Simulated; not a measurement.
**Sr3TiO: optical response**

Aim: for Sr3TiO, compute its response, compute the optical spectrum and derive Seebeck coefficients and conductivity over τ.

Program: an electronic-structure code. Level of theory: DFT PBEsol, scalar-relativistic, plane waves, PAW. These are calculated values, not measurements.

3 further runs of the same task are left out: 3 set aside as unsound or not needed.

**1. The starting structure**

The structure is cubic, space group Pm-3m (No. 221). The conventional cell has a = 5.181 Å, b = 5.181 Å, c = 5.181 Å, α = 90.00°, β = 90.00°, γ = 90.00°. Sr (site symmetry 4/mmm) is surrounded by 2 O at 2.59 Å. Around Ti (site symmetry m-3m) lie 12 Sr at 3.66 Å. O (site symmetry m-3m) is surrounded by 6 Sr at 2.59 Å.

As a file:

```cif
data_structure
_symmetry_space_group_name_H-M 'Pm-3m'
_symmetry_Int_Tables_number 221
_cell_length_a 5.1806
_cell_length_b 5.1806
_cell_length_c 5.1806
_cell_angle_alpha 90.000
_cell_angle_beta 90.000
_cell_angle_gamma 90.000
_cell_volume 139.04
loop_
_atom_site_label
_atom_site_type_symbol
_atom_site_symmetry_multiplicity
_atom_site_Wyckoff_symbol
_atom_site_fract_x
_atom_site_fract_y
_atom_site_fract_z
_atom_site_occupancy
Sr1 Sr 3 c 0.00000 0.50000 0.50000 1
Ti1 Ti 1 a 0.00000 0.00000 0.00000 1
O1 O 1 b 0.50000 0.50000 0.50000 1
```

This is a trial structure built by rule; it need not be a known or stable form of this composition.

This cell was relaxed beforehand with the same method: volume 27.81 Å³/atom, gap on the mesh none (metal), site moments up to 2.3 μB.

It is a trial structure (swap of Sn by Ti in Sr3SnO), so another structure or a mixture of phases may lie lower.

**2. Dielectric function**

Contents of input.yaml:

```yaml
crystal:
  lattice:
    - [5.1806119832, 0.0, 0.0]
    - [0.0, 5.1806119832, 0.0]
    - [0.0, 0.0, 5.1806119832]
  atoms:
    - { symbol: Sr, position: [0.0, 0.5, 0.5] }
    - { symbol: Sr, position: [0.5, 0.0, 0.5] }
    - { symbol: Sr, position: [0.5, 0.5, 0.0] }
    - { symbol: Ti, position: [0.0, 0.0, 0.0], spin: 2.5 }
    - { symbol: O, position: [0.5, 0.5, 0.5] }
basis:
  ecutwfc: 420
kpoints:
  mp_grid: { grid: [8, 8, 8] }
hamiltonian:
  xc: pbesol
scf:
  occupations: { method: gaussian, width: 0.2 }
  n_extra_bands: 20
output:
  eigenvalues: true
  populations: true
  optics: { e_range: [0, 14], sigma: 0.1, nscf_kmesh: { grid: [12, 12, 12] } }
magnetization:
  spin_polarized: true
checkpoint:
  read: start.run
  write: ck
  compress: false
  write_wavefunctions: false
  write_every: 100000
```

On the command line:

```sh
$ dft run input.yaml --threads 2 --pin off --max-ram 6144MiB --backend cpu --events-out ev --progress --plain --runs-dir out
```

What it wrote:

```text
Warning: checkpoint.read: basis.xc_grid differs: saved 2, current 1 (points along each axis for each point of the dense box; where the key is left out runs that use forces, runs that use the stress, dielectric runs by a finite field, finite-displacement phonons, runs of phonons.displacement_patterns under a GGA or a meta-GGA, phonons by method: dfpt, dielectric runs by the response, runs on support functions, runs on PAW files under a meta-GGA or a hybrid on one, runs at kind: all_electron or under a hybrid on a GGA, runs under a text's formulas of a gradient, and runs on PAW files that evaluate rPW86 or Becke's exchange or LYP's correlation can take a finer level, which can go by the root key accuracy; a number is taken as typed: the saved number, typed, holds this deck to the state's level, where the deck is accepted there); the SCF iterates at this deck's level from the saved density; a trajectory continued from that state goes on on another energy surface; basis.xc_grid: 2, typed and accepted, keeps it on the saved one
Warning: checkpoint.read: spin seed differs: saved 85c3c1e38c67…, current 73af7f486d03…; the loaded state replaces the seed-built initial guess (but the starting_ns of a DFT+U solve that opens without the state's occupation matrices), so the run may converge into the producing seed's basin, or, where the symmetry group that follows from this deck's starting moments and starting_ns does not hold the saved magnetisation, lose that magnetisation at its first build. Where atoms have moved since the state was saved, this difference can also decide whether moments are moved with them. A self-consistent run of this deck without the state starts from its starting moments and, under a DFT+U term, its starting_ns
Warning: RAYON_NUM_THREADS=2 ignored (pool sized by the plan → 2); use --threads N
scf.n_extra_bands = 20 over 24 filled bands (N_el = 48.0): the run solves 44 bands
Engine: dft, x86_64-unknown-linux-gnu
Pseudopotentials: kind: paw
Pseudopotential: Sr, paw, valence charge 10, recommended cutoff 420 eV (normal), Sr.paw
Pseudopotential: Ti, paw, valence charge 12, recommended cutoff 420 eV (normal), Ti.paw
Pseudopotential: O, paw, valence charge 6, recommended cutoff 420 eV (normal), O.paw
Functional definition: PBEsol
  exchange = pbesol_x
  correlation = pbesol_c
Crystal: 5 atoms, lattice volume = 139.041 Å³
Basis set: ecut = 420 eV, 2721 PW (Γ)
Bands: 44, of which v1, the nominal top of the filled ones, is band 24 counted from 1 (23 counted from 0)
Symmetry: 48 space group operations
Space group: Pm-3m (ITA 221), of the structure as read, at distance tolerance 5.2e-5 Å
Magnetic group: BNS 221.92 (UNI 1594), of the structure as read, at distance tolerance 5.2e-5 Å
k-points: 35 of 512
Non-local potential: Sr, projectors of the file, l = 0: 3, l = 1: 2, l = 2: 2
Non-local potential: Ti, projectors of the file, l = 0: 3, l = 1: 2, l = 2: 3, l = 3: 1
Non-local potential: O, projectors of the file, l = 0: 2, l = 1: 2, l = 2: 1
PAW form: soft (Blöchl's): semilocal exchange-correlation on the pseudo side does not see the compensation charge
PAW frozen core: Sr, regenerated for the run's functional, and the local potential with it (the file was generated under x = pbe(κ = 0.804, μ = 0.2195149727645171), c = pbe(β = 0.06672455060314922))
PAW frozen core: Ti, regenerated for the run's functional, and the local potential with it (the file was generated under x = pbe(κ = 0.804, μ = 0.2195149727645171), c = pbe(β = 0.06672455060314922))
PAW frozen core: O, regenerated for the run's functional, and the local potential with it (the file was generated under x = pbe(κ = 0.804, μ = 0.2195149727645171), c = pbe(β = 0.06672455060314922))
PAW one-centre angular grid: Sr, 110 points (default); XC on 64 Gauss nodes
PAW one-centre angular grid: Ti, 590 points (default); XC on 64 Gauss nodes
PAW one-centre angular grid: O, 110 points (default); XC on 64 Gauss nodes
Initial density: read from a saved state, or passed on in memory by an earlier SCF of this step, an earlier step, the calling program or the single point that the run made first
Starting moments: Σ|m| = 2.5 μB on 1 of 5 sites; this step starts from the density that it was given
Initial wavefunctions: pseudopotential atomic-orbital guess
Functional: x = pbesol(κ = 0.804, μ = 0.12345679012345678), c = pbesol(β = 0.046)
iter 1 solved again at ethr=4.07e-6 eV; its pass at ethr=3.10e-3 eV (dr2=1.95e-3 eV) is discarded
SCF iter   1: F=—  HF=-13512.092079 eV  |F-HF|=—  |Δ(HF+E_count)|=         —  Δρ=2.80e-6 (↑2.80e-6 ↓2.14e-6)  dr2=2.65e-8  dr2_m=6.04e-10  M=3.640 μB ∫|m|=3.640 μB  β_m=0.30  ethr=4.07e-6  ⟨swp⟩=2.7  Hψ=24259  notcnv=0
eigensolver tolerance schedule: the retry pair's looser diagonalisation over-reported the residual by 73864.81 of it (diagonalisation noise at an unbounded share of the residual, at the tolerance the schedule requests for it); recorded, not acted on — ethr = c·dr2/N_el stays at c = 1.0e-1
preconditioner: auto → Kerker (q_TF=auto, 2.285 Å⁻¹)  [metal: Δε(μ)=0.014 eV  Ē_g=14.522 eV  σ=0.200 eV  W_gap=0.04  n_scr=26 (ndim 8)  ℏωp=17.8 eV  f_vac=0.000  D(μ)=7.29/eV (n_scr^D=80)]
spin=Collinear: Kerker preconditioning applied to the charge; magnetization (m = ρ↑ − ρ↓) channel mixes plain (no charge-response kernel on spin).
SCF iter   2: F=—  HF=-13512.092080 eV  |F-HF|=—  |Δ(HF+E_count)|=   7.46e-7  Δρ=2.57e-6 (↑2.57e-6 ↓1.50e-6)  dr2=1.54e-8  dr2_m=1.31e-9  M=3.640 μB ∫|m|=3.640 μB  β_m=0.25  ethr=5.51e-11  ⟨swp⟩=4.5  Hψ=7222  notcnv=0
SCF iter   3: F=—  HF=-13512.092080 eV  |F-HF|=—  |Δ(HF+E_count)|=  3.67e-10  Δρ=1.22e-6 (↑1.22e-6 ↓1.12e-6)  dr2=2.70e-9  dr2_m=5.26e-11  M=3.640 μB ∫|m|=3.640 μB  β_m=0.44  ethr=3.21e-11  ⟨swp⟩=1.0  Hψ=3080  notcnv=0
SCF iter   4: F=—  HF=-13512.092080 eV  |F-HF|=—  |Δ(HF+E_count)|=   2.21e-9  Δρ=6.35e-7 (↑6.35e-7 ↓5.46e-7)  dr2=7.85e-10  dr2_m=2.63e-11  M=3.640 μB ∫|m|=3.640 μB  β_m=0.49  ethr=5.63e-12  ⟨swp⟩=2.0  Hψ=3312  notcnv=0
SCF iter   5: F=—  HF=-13512.092080 eV  |F-HF|=—  |Δ(HF+E_count)|=   1.19e-9  Δρ=6.58e-7 (↑6.58e-7 ↓2.74e-7)  dr2=1.33e-9  dr2_m=1.03e-10  M=3.640 μB ∫|m|=3.640 μB  β_m=0.54  ethr=1.63e-12  ⟨swp⟩=2.0  Hψ=4345  notcnv=0
SCF iter   6: F=—  HF=-13512.092080 eV  |F-HF|=—  |Δ(HF+E_count)|=  1.24e-10  Δρ=2.42e-7 (↑2.42e-7 ↓1.26e-7)  dr2=1.98e-10  dr2_m=1.01e-11  M=3.640 μB ∫|m|=3.640 μB  β_m=0.71  ethr=1.63e-12  ⟨swp⟩=1.2  Hψ=3094  notcnv=0
SCF iter   7: F=—  HF=-13512.092080 eV  |F-HF|=—  |Δ(HF+E_count)|=  2.36e-11  Δρ=5.63e-8 (↑5.63e-8 ↓3.41e-8)  dr2=1.07e-11  dr2_m=4.09e-13  M=3.640 μB ∫|m|=3.640 μB  β_m=0.86  ethr=1.00e-12  ⟨swp⟩=1.0  Hψ=3080  notcnv=0
SCF iter   8: F=-13512.092080 eV  HF=-13512.092080 eV  |F-HF|=5.46e-12  |Δ(HF+E_count)|=  3.64e-12  Δρ=3.46e-8 (↑3.46e-8 ↓1.62e-8)  dr2=3.45e-12  dr2_m=2.30e-13  M=3.640 μB ∫|m|=3.640 μB  ethr=1.00e-12  ⟨swp⟩=3.6  Hψ=5837  notcnv=0
SCF 1 converged in 8 iterations: F = -13512.092080 eV  dr2 = 3.45e-12
NSCF: frozen V_eff on 84 k-points
Optics k sum: 0 of 84 k-points
[...]
SCF converged after 8 iterations
Magnetization: 3.6397 μB (25.8198 up, 22.1802 down)
Absolute magnetization: 3.6397 μB (∫|ρ↑−ρ↓|, with the PAW one-centre terms)
Spin contamination: 0.0228 ħ² per cell (⟨S²⟩ above its minimum at these occupations)
Per-site moments (μB) at R_I (Å): [(0.05796051024878137, 1.068501221535), (0.057960510248781495, 1.068501221535), (0.057960510248781245, 1.068501221535), (2.2723120804322066, 1.511088918907016), (0.025918844616932436, 1.068501221535)]
Free energy (F): -13512.092080 eV
Harris-Foulkes:  -13512.092080 eV  (|F-HF|=5.46e-12)
Internal energy: -13511.946228 eV  (E = F + TS)
E sigma→0 (E₀):  -13512.019154 eV
Entropy (-TS):   -0.145852 eV (-29.170 meV/atom)
Fermi energy:    8.187240 eV
--- Per-component energies (eV) ---
  E_band       = -502.970043
  E_kinetic    = 1180.811710
  E_local      = -3481.941196  (includes V_loc(G=0)·N_el)
  E_nonlocal   = 673.221573
  E_hartree    = 1077.469066
  E_xc         = -682.389398
  E_vxc        = -696.793663  (∫ρ·V_xc dr)
  E_paw        = -9109.863367  (= ΣΔE_a)
  E_vpaw       = -333.209015  (= ΣTr[D̂ρ^β])
  E_aug_tail   = 0.002472  (compensation charges beyond the density's cutoff)
  E_ewald      = -3169.834804
  E_core_change = 0.577714  (= ΣΔE_core)
  E_smearing   = -0.145852  (= −TS)
  E_closure    = -0.000000  (closes the sum)
  Σ components = -13512.092080   (vs F -13512.092080, Δ=0.00e0)
--- Band table (eV; the first three rows and the last of 70) ---
  k-point 0 ↑: bands = ["-48.9625", "-27.1298", "-27.0158", "-27.0158", "-25.3590", "-25.3590", "-25.3590", "-9.5155", "-9.5155", "-9.5155", "-9.4750", "-9.1315", "-9.1315", "-9.1315", "-8.8979", "-8.8979", "-8.8979", "4.0636", "5.2389", "5.2389", "5.2389", "7.0188", "7.0188", "7.6147", "7.6147", "7.6147", "10.0081", "10.0081", "10.0081", "10.4146", "10.4146", "10.4146", "10.6007", "10.6007", "11.9034", "13.1683", "13.1683", "13.1683", "14.3923", "14.3923", "15.6242", "15.6405", "16.1836", "16.1836"]
  k-point 1 ↑: bands = ["-48.9625", "-27.1260", "-27.0196", "-27.0158", "-25.3590", "-25.3590", "-25.3589", "-9.7855", "-9.5024", "-9.5024", "-9.3224", "-9.1364", "-9.1364", "-9.1341", "-8.9077", "-8.9077", "-8.7530", "4.1560", "5.0999", "5.2171", "5.2171", "7.0300", "7.1055", "7.6535", "7.6748", "7.6748", "9.7837", "9.7837", "9.7852", "9.9560", "10.6274", "10.6274", "10.6352", "10.8765", "12.1486", "13.0396", "13.2822", "13.2822", "14.3301", "14.4877", "15.0352", "15.5650", "15.5650", "15.5685"]
  k-point 2 ↑: bands = ["-48.9625", "-27.1154", "-27.0301", "-27.0157", "-25.3590", "-25.3590", "-25.3588", "-10.0515", "-9.4669", "-9.4669", "-9.2816", "-9.1522", "-9.1522", "-9.1404", "-8.9312", "-8.9312", "-8.4602", "4.3209", "4.9016", "5.1674", "5.1674", "6.9636", "7.3311", "7.7563", "7.8400", "7.8400", "9.0831", "9.3936", "9.3936", "9.8166", "10.7511", "10.9287", "11.0472", "11.0472", "12.5397", "12.7853", "13.3740", "13.3740", "13.6736", "14.4415", "14.5516", "15.0470", "15.0470", "15.4543"]
  k-point 34 ↓: bands = ["-47.2948", "-26.9978", "-26.9978", "-26.9978", "-23.6782", "-23.6782", "-23.6782", "-11.0591", "-9.3693", "-9.3693", "-9.3693", "-8.8593", "-8.8593", "-8.8593", "-8.7996", "-8.7996", "-7.4306", "3.9229", "3.9229", "3.9229", "6.8665", "8.6307", "8.6307", "8.6307", "9.3856", "9.3856", "9.3856", "9.9358", "9.9358", "11.4673", "11.4673", "11.4673", "11.9290", "11.9290", "11.9290", "13.8571", "14.1579", "14.1579", "14.9300", "14.9300", "14.9300", "15.7247", "15.7247", "15.7247"]
--- Löwdin populations: 5 sites ---
  site symbol       q [e]    m [muB]
     0     Sr      8.8998     0.0918
     1     Sr      8.8998     0.0918
     2     Sr      8.8998     0.0918
     3     Ti     12.3184     2.7047
     4      O      7.3858     0.0278
  spilling = 0.033260 (of n_electrons = 48.000000)
```

It took 83 s on 2 threads of AMD EPYC 9R45 (Zen 5), shared host; peak memory 2.3 GiB.

The spectrum is a sum over interband transitions of independent particles, without local fields or excitons. The Drude term is undamped. The solved bands cover transitions up to 6.5 eV in what follows. From optics.tsv, light polarised along x (all directions alike):

| E (eV) | ε₁ | ε₂ |
| --- | --- | --- |
| 0.4 | -37.91 | 29.39 |
| 0.8 | -7.62 | 23.48 |
| 1.2 | -4.39 | 13.13 |
| 1.6 | -3.86 | 9.45 |
| 2.0 | -0.50 | 7.44 |
| 2.4 | -0.35 | 7.57 |
| 2.8 | -3.14 | 5.81 |
| 3.2 | -1.64 | 3.65 |
| 3.6 | -0.39 | 2.89 |
| 4.0 | -0.30 | 3.52 |
| 4.4 | 0.70 | 2.40 |
| 4.8 | 0.66 | 3.53 |
| 5.2 | 0.05 | 3.48 |
| 5.6 | -0.46 | 2.28 |
| 6.0 | 0.32 | 2.50 |
| 6.4 | -0.48 | 2.50 |

**3. Band transport**

input.yaml, as its differences from that of step 2:

```diff
@@ -19,3 +19,2 @@
   occupations: { method: gaussian, width: 0.2 }
-  n_extra_bands: 20
 output:
@@ -23,3 +22,3 @@
   populations: true
-  optics: { e_range: [0, 14], sigma: 0.1, nscf_kmesh: { grid: [12, 12, 12] } }
+  states_by_energy: {}
 magnetization:
```

On the command line:

```sh
$ dft run input.yaml --threads 2 --pin off --max-ram 6144MiB --backend cpu --events-out ev --progress --plain --runs-dir out
```

What it wrote:

```text
Warning: checkpoint.read: basis.xc_grid differs: saved 2, current 1 (points along each axis for each point of the dense box; where the key is left out runs that use forces, runs that use the stress, dielectric runs by a finite field, finite-displacement phonons, runs of phonons.displacement_patterns under a GGA or a meta-GGA, phonons by method: dfpt, dielectric runs by the response, runs on support functions, runs on PAW files under a meta-GGA or a hybrid on one, runs at kind: all_electron or under a hybrid on a GGA, runs under a text's formulas of a gradient, and runs on PAW files that evaluate rPW86 or Becke's exchange or LYP's correlation can take a finer level, which can go by the root key accuracy; a number is taken as typed: the saved number, typed, holds this deck to the state's level, where the deck is accepted there); the SCF iterates at this deck's level from the saved density; a trajectory continued from that state goes on on another energy surface; basis.xc_grid: 2, typed and accepted, keeps it on the saved one
Warning: checkpoint.read: spin seed differs: saved 85c3c1e38c67…, current 73af7f486d03…; the loaded state replaces the seed-built initial guess (but the starting_ns of a DFT+U solve that opens without the state's occupation matrices), so the run may converge into the producing seed's basin, or, where the symmetry group that follows from this deck's starting moments and starting_ns does not hold the saved magnetisation, lose that magnetisation at its first build. Where atoms have moved since the state was saved, this difference can also decide whether moments are moved with them. A self-consistent run of this deck without the state starts from its starting moments and, under a DFT+U term, its starting_ns
Warning: RAYON_NUM_THREADS=2 ignored (pool sized by the plan → 2); use --threads N
[... 8 set-up lines as earlier in the session ...]
Crystal: 5 atoms, lattice volume = 139.041 Å³
Basis set: ecut = 420 eV, 2721 PW (Γ)
Bands: 31, of which v1, the nominal top of the filled ones, is band 24 counted from 1 (23 counted from 0)
[... 2 set-up lines as earlier in the session ...]
Magnetic group: BNS 221.92 (UNI 1594), of the structure as read, at distance tolerance 5.2e-5 Å
k-points: 35 of 512
[... 11 set-up lines as earlier in the session ...]
Starting moments: Σ|m| = 2.5 μB on 1 of 5 sites; this step starts from the density that it was given
[... 2 set-up lines as earlier in the session ...]
iter 1 solved again at ethr=1.49e-6 eV; its pass at ethr=3.10e-3 eV (dr2=7.15e-4 eV) is discarded
SCF iter   1: F=—  HF=-13512.092079 eV  |F-HF|=—  |Δ(HF+E_count)|=         —  Δρ=1.73e-6 (↑1.73e-6 ↓1.69e-6)  dr2=4.90e-9  dr2_m=4.02e-11  M=3.640 μB ∫|m|=3.640 μB  β_m=0.30  ethr=1.49e-6  ⟨swp⟩=3.4  Hψ=17042  notcnv=0
eigensolver tolerance schedule: the retry pair's looser diagonalisation over-reported the residual by 145943.15 of it (diagonalisation noise at an unbounded share of the residual, at the tolerance the schedule requests for it); recorded, not acted on — ethr = c·dr2/N_el stays at c = 1.0e-1
preconditioner: auto → Kerker (q_TF=auto, 2.285 Å⁻¹)  [metal: Δε(μ)=0.014 eV  Ē_g=12.008 eV  σ=0.200 eV  W_gap=0.04  n_scr=26 (ndim 8)  ℏωp=17.8 eV  f_vac=0.000  D(μ)=7.29/eV (n_scr^D=80)]
spin=Collinear: Kerker preconditioning applied to the charge; magnetization (m = ρ↑ − ρ↓) channel mixes plain (no charge-response kernel on spin).
SCF iter   2: F=—  HF=-13512.092080 eV  |F-HF|=—  |Δ(HF+E_count)|=   7.91e-7  Δρ=1.45e-6 (↑1.45e-6 ↓1.13e-6)  dr2=4.41e-9  dr2_m=2.25e-10  M=3.640 μB ∫|m|=3.640 μB  β_m=0.33  ethr=1.02e-11  ⟨swp⟩=8.4  Hψ=11196  notcnv=0
SCF iter   3: F=-13512.092080 eV  HF=-13512.092080 eV  |F-HF|=2.12e-9  |Δ(HF+E_count)|=   1.81e-9  Δρ=9.43e-7 (↑9.43e-7 ↓8.63e-7)  dr2=1.60e-9  dr2_m=5.82e-11  M=3.640 μB ∫|m|=3.640 μB  ethr=9.18e-12  ⟨swp⟩=1.0  Hψ=4842  notcnv=0
SCF 1 converged in 3 iterations: F = -13512.092080 eV  dr2 = 1.60e-9
NSCF: frozen V_eff on 8 k-points
SCF converged after 3 iterations
Magnetization: 3.6397 μB (25.8198 up, 22.1802 down)
Absolute magnetization: 3.6397 μB (∫|ρ↑−ρ↓|, with the PAW one-centre terms)
Spin contamination: 0.0228 ħ² per cell (⟨S²⟩ above its minimum at these occupations)
Per-site moments (μB) at R_I (Å): [(0.05796030596585539, 1.068501221535), (0.0579603059658553, 1.068501221535), (0.05796030596585529, 1.068501221535), (2.2723178822421968, 1.511088918907016), (0.025918326371150956, 1.068501221535)]
Free energy (F): -13512.092080 eV
Harris-Foulkes:  -13512.092080 eV  (|F-HF|=2.12e-9)
Internal energy: -13511.946228 eV  (E = F + TS)
E sigma→0 (E₀):  -13512.019154 eV
Entropy (-TS):   -0.145852 eV (-29.170 meV/atom)
Fermi energy:    8.187236 eV
--- Per-component energies (eV) ---
  E_band       = -502.970223
  E_kinetic    = 1180.811854
  E_local      = -3481.941975  (includes V_loc(G=0)·N_el)
  E_nonlocal   = 673.221688
  E_hartree    = 1077.469689
  E_xc         = -682.389403
  E_vxc        = -696.793670  (∫ρ·V_xc dr)
  E_paw        = -9109.863464  (= ΣΔE_a)
  E_vpaw       = -333.209048  (= ΣTr[D̂ρ^β])
  E_aug_tail   = 0.002472  (compensation charges beyond the density's cutoff)
  E_ewald      = -3169.834804
  E_core_change = 0.577714  (= ΣΔE_core)
  E_smearing   = -0.145852  (= −TS)
  E_closure    = 0.000000  (closes the sum)
  Σ components = -13512.092080   (vs F -13512.092080, Δ=0.00e0)
--- Band table (eV; the first three rows and the last of 70) ---
  k-point 0 ↑: bands = ["-48.9625", "-27.1298", "-27.0159", "-27.0159", "-25.3590", "-25.3590", "-25.3590", "-9.5155", "-9.5155", "-9.5155", "-9.4750", "-9.1315", "-9.1315", "-9.1315", "-8.8979", "-8.8979", "-8.8979", "4.0636", "5.2389", "5.2389", "5.2389", "7.0188", "7.0188", "7.6147", "7.6147", "7.6147", "10.0081", "10.0081", "10.0081", "10.4146", "10.4146"]
  k-point 1 ↑: bands = ["-48.9625", "-27.1260", "-27.0196", "-27.0158", "-25.3590", "-25.3590", "-25.3589", "-9.7855", "-9.5024", "-9.5024", "-9.3224", "-9.1364", "-9.1364", "-9.1341", "-8.9077", "-8.9077", "-8.7530", "4.1560", "5.0999", "5.2170", "5.2170", "7.0300", "7.1055", "7.6535", "7.6748", "7.6748", "9.7837", "9.7837", "9.7852", "9.9560", "10.6274"]
  k-point 2 ↑: bands = ["-48.9625", "-27.1154", "-27.0301", "-27.0157", "-25.3590", "-25.3590", "-25.3588", "-10.0515", "-9.4669", "-9.4669", "-9.2816", "-9.1522", "-9.1522", "-9.1404", "-8.9312", "-8.9312", "-8.4602", "4.3209", "4.9016", "5.1674", "5.1674", "6.9636", "7.3311", "7.7563", "7.8400", "7.8400", "9.0831", "9.3936", "9.3936", "9.8166", "10.7511"]
  k-point 34 ↓: bands = ["-47.2948", "-26.9978", "-26.9978", "-26.9978", "-23.6782", "-23.6782", "-23.6782", "-11.0591", "-9.3693", "-9.3693", "-9.3693", "-8.8593", "-8.8593", "-8.8593", "-8.7996", "-8.7996", "-7.4306", "3.9229", "3.9229", "3.9229", "6.8665", "8.6307", "8.6307", "8.6307", "9.3856", "9.3856", "9.3856", "9.9358", "9.9358", "11.4673", "11.4673"]
--- Löwdin populations: 5 sites ---
  site symbol       q [e]    m [muB]
     0     Sr      8.8998     0.0918
     1     Sr      8.8998     0.0918
     2     Sr      8.8998     0.0918
     3     Ti     12.3184     2.7047
     4      O      7.3858     0.0278
  spilling = 0.033260 (of n_electrons = 48.000000)
```

It took 39 s on 2 threads of AMD EPYC 9R45 (Zen 5), shared host; peak memory 1 GiB.

The run writes states_by_energy.tsv. A short post-processing fills those states by a Fermi function and sums the velocity products: constant relaxation time τ, rigid bands.

| T (K) | S xx, yy, zz (μV/K) | σ/τ xx, yy, zz (10²⁰/(Ω·m·s)) | plasma energy (eV) |
| --- | --- | --- | --- |
| 300 | -9.1, -9.1, -9.1 | 1.4, 1.4, 1.4 | 2.61, 2.61, 2.61 |
| 600 | -7.3, -7.3, -7.3 | 1.4, 1.4, 1.4 | 2.62, 2.62, 2.62 |
| 900 | -1.1, -1.1, -1.1 | 1.4, 1.4, 1.4 | 2.62, 2.62, 2.62 |

**4. Summary of results**

| quantity | value |
| --- | --- |
| highest peak of ε₂ (x) above 0.3 eV | 28.6 at 0.6 eV |
| reflectivity at 2.2 eV (x) | 0.40 |
| plasma energy from the transport run at 300 K | 2.61 eV |
| states at the chemical potential | 9.90 per eV per cell |

The conductivity over τ is alike along the three axes. κe/(σT) is 2.44×10⁻⁸ W·Ω/K², against 2.44 for the Wiedemann–Franz law. Seebeck coefficients of a few μV/K are small differences, uncertain even in sign. A semilocal functional can close a small gap, so the metal found here is not certain. For a metal these values are sensitive to the k mesh.
